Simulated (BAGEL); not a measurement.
# HF/STO-3G (density fitting with qzvpp-jkfit) run of CH3KO (SMILES C[O][K])

Aim: the vertical ionisation energy of CH3KO at HF/STO-3G (density fitting with qzvpp-jkfit), from 2 runs. 

The calculation is run with BAGEL 1.2.2.

5 further runs of the same task are left out: 2 that didn't finish, 3 set aside as unsound or not needed.

## (1) The system as given

The species is CH3KO (6 atoms), meant as a singlet with charge 0. As SMILES, `C[O][K]`. The shape is that of a PBE0-D4/def2-TZVP optimisation.

Bond lengths: C1–O2 1.363 Å, O2–K3 2.227 Å, C1–H4 1.111 Å, C1–H5 1.111 Å, C1–H6 1.111 Å. Angles: C1–O2–K3 180.0°, O2–C1–H4 113.5°, O2–C1–H5 113.5°, O2–C1–H6 113.5°, H4–C1–H5 105.2°, H4–C1–H6 105.2°, H5–C1–H6 105.2°.

## (2) A single-point energy at HF/STO-3G (density fitting with qzvpp-jkfit)

calc.json reads:

```json
{ "bagel": [

{
  "title": "molecule",
  "basis": "sto-3g",
  "df_basis": "qzvpp-jkfit",
  "angstrom": true,
  "geometry": [
    { "atom": "C", "xyz": [      -0.197800,       0.538700,      -0.152900 ] },
    { "atom": "O", "xyz": [       0.264100,      -0.701400,       0.175000 ] },
    { "atom": "K", "xyz": [       1.019500,      -2.726600,       0.709800 ] },
    { "atom": "H", "xyz": [      -1.210700,       0.754900,       0.249300 ] },
    { "atom": "H", "xyz": [       0.445400,       1.364100,       0.220600 ] },
    { "atom": "H", "xyz": [      -0.278400,       0.706200,      -1.248300 ] }
  ]
},

{
  "title": "hf"
},

{
  "title": "print",
  "file": "orbitals.molden",
  "orbitals": true
}

]}
```

The run is started by

```console
BAGEL_NUM_THREADS=1 BAGEL calc.json > calc.out
```

Log:

```text
* using 1 threads per process

  ===============================================================
  ===============================================================

  *** Geometry ***

  { "atom" : "C", "xyz" : [     -0.373788,      1.017995,     -0.288939 ] },
  { "atom" : "O", "xyz" : [      0.499077,     -1.325454,      0.330702 ] },
  { "atom" : "K", "xyz" : [      1.926576,     -5.152527,      1.341328 ] },
  { "atom" : "H", "xyz" : [     -2.287891,      1.426554,      0.471109 ] },
  { "atom" : "H", "xyz" : [      0.841684,      2.577775,      0.416874 ] },
  { "atom" : "H", "xyz" : [     -0.526100,      1.334525,     -2.358945 ] },

  Number of auxiliary basis functions:      366

  Since a DF basis is specified, we compute 2- and 3-index integrals:
    o Being stored without compression. Storage requirement is 0.002 GB

  Number of basis functions:       26
  Number of electrons      :       36

    * METHOD: MOLECULE                             0.09

  *** RHF ***

  === Nuclear Repulsion ===
    94.4054668182

      * DIIS with orbital gradients will be used.

  === RHF iteration (sto-3g) ===
      0       -705.89179322          0.02097710           0.01
      1       -705.97925298          0.00927049           0.01
      2       -705.99936496          0.00152454           0.01
      3       -706.00007522          0.00027073           0.01
      4       -706.00010780          0.00009080           0.01
      5       -706.00011100          0.00000860           0.01
      6       -706.00011103          0.00000169           0.01
      7       -706.00011103          0.00000061           0.01
      8       -706.00011104          0.00000012           0.01
      9       -706.00011104          0.00000002           0.01
     10       -706.00011104          0.00000000           0.01
    * SCF iteration converged.

    * Permanent dipole moment:
           (   -1.130214,     3.030822,    -0.800538) a.u.

    * METHOD: HF                                   0.17

    * METHOD: PRINT                                0.00

  ===============================================================
```

It took 0.4 s on 1 thread of Arm Neoverse V1, shared host.

## (3) The doublet cation, same level

hf.json reads:

```json
{ "bagel" : [

{
  "title" : "molecule",
  "basis" : "sto-3g",
  "df_basis" : "qzvpp-jkfit",
  "angstrom" : true,
  "geometry" : [
    { "atom" : "C", "xyz" : [      -0.197800,       0.538700,      -0.152900 ] },
    { "atom" : "O", "xyz" : [       0.264100,      -0.701400,       0.175000 ] },
    { "atom" : "K", "xyz" : [       1.019500,      -2.726600,       0.709800 ] },
    { "atom" : "H", "xyz" : [      -1.210700,       0.754900,       0.249300 ] },
    { "atom" : "H", "xyz" : [       0.445400,       1.364100,       0.220600 ] },
    { "atom" : "H", "xyz" : [      -0.278400,       0.706200,      -1.248300 ] }
  ]
},

{ "title" : "uhf", "charge" : 1, "nopen" : 1 },

{ "title" : "print", "file" : "orbitals.molden", "orbitals" : true }

]}
```

The run is started by

```console
BAGEL_NUM_THREADS=1 BAGEL hf.json > hf.out
```

Log:

```text
* using 1 threads per process

  ===============================================================
  ===============================================================

  *** Geometry ***

  { "atom" : "C", "xyz" : [     -0.373788,      1.017995,     -0.288939 ] },
  { "atom" : "O", "xyz" : [      0.499077,     -1.325454,      0.330702 ] },
  { "atom" : "K", "xyz" : [      1.926576,     -5.152527,      1.341328 ] },
  { "atom" : "H", "xyz" : [     -2.287891,      1.426554,      0.471109 ] },
  { "atom" : "H", "xyz" : [      0.841684,      2.577775,      0.416874 ] },
  { "atom" : "H", "xyz" : [     -0.526100,      1.334525,     -2.358945 ] },

  Number of auxiliary basis functions:      366

  Since a DF basis is specified, we compute 2- and 3-index integrals:
    o Being stored without compression. Storage requirement is 0.002 GB

  Number of basis functions:       26
  Number of electrons      :       36

    * METHOD: MOLECULE                             0.09

  *** Open-shell HF ***

  === Nuclear Repulsion ===
    94.4054668182

      * DIIS with orbital gradients will be used.

  === UHF iteration (sto-3g) ===
      0       -705.89642318          0.03443184           0.02
      1       -705.97518205          0.01304650           0.02
      2       -705.98884084          0.00454511           0.02
      3       -705.99100030          0.00192167           0.02
      4       -705.99152023          0.00016593           0.02
      5       -705.99153568          0.00004838           0.02
      6       -705.99154026          0.00000780           0.02
      7       -705.99154098          0.00000513           0.02
      8       -705.99154139          0.00000142           0.02
      9       -705.99154141          0.00000050           0.02
[... 58 lines of this table left out ...]
     68       -705.99154177          0.00000046           0.02
     69       -705.99154177          0.00000034           0.02
     70       -705.99154177          0.00000020           0.02
     71       -705.99154177          0.00000001           0.02
    * SCF iteration converged.

    * S^2 (UHF) is 0.7559

    * Permanent dipole moment:
           (   -0.588787,     1.436990,    -0.363182) a.u.

    * METHOD: UHF                                  1.34

    * METHOD: PRINT                                0.00

  ===============================================================
```

It took 1.6 s on 1 thread of Arm Neoverse V1, shared host.

## (4) Results

At HF/STO-3G (density fitting with qzvpp-jkfit):

| quantity | value |
| --- | --- |
| singlet CH3KO: total energy | -706.00011 Eh |
| singlet CH3KO: dipole moment | 8.47 D |
| singlet CH3KO: HOMO energy | -3.25 eV |
| singlet CH3KO: LUMO energy | 4.38 eV |
| singlet CH3KO: HOMO–LUMO gap | 7.63 eV |
| doublet cation: total energy | -705.99154 Eh |
| doublet cation: ⟨S²⟩ | 0.756 |
| vertical ionisation energy (to the doublet cation), in doubt | 0.233 eV |

**Reading.** Removing an electron at fixed nuclei costs 0.23 eV (22.5 kJ/mol). The negative HOMO energy of the first species, 3.25 eV, lies 3.02 eV above that difference. In a minimal basis such a difference can be off by several eV, whatever the method.
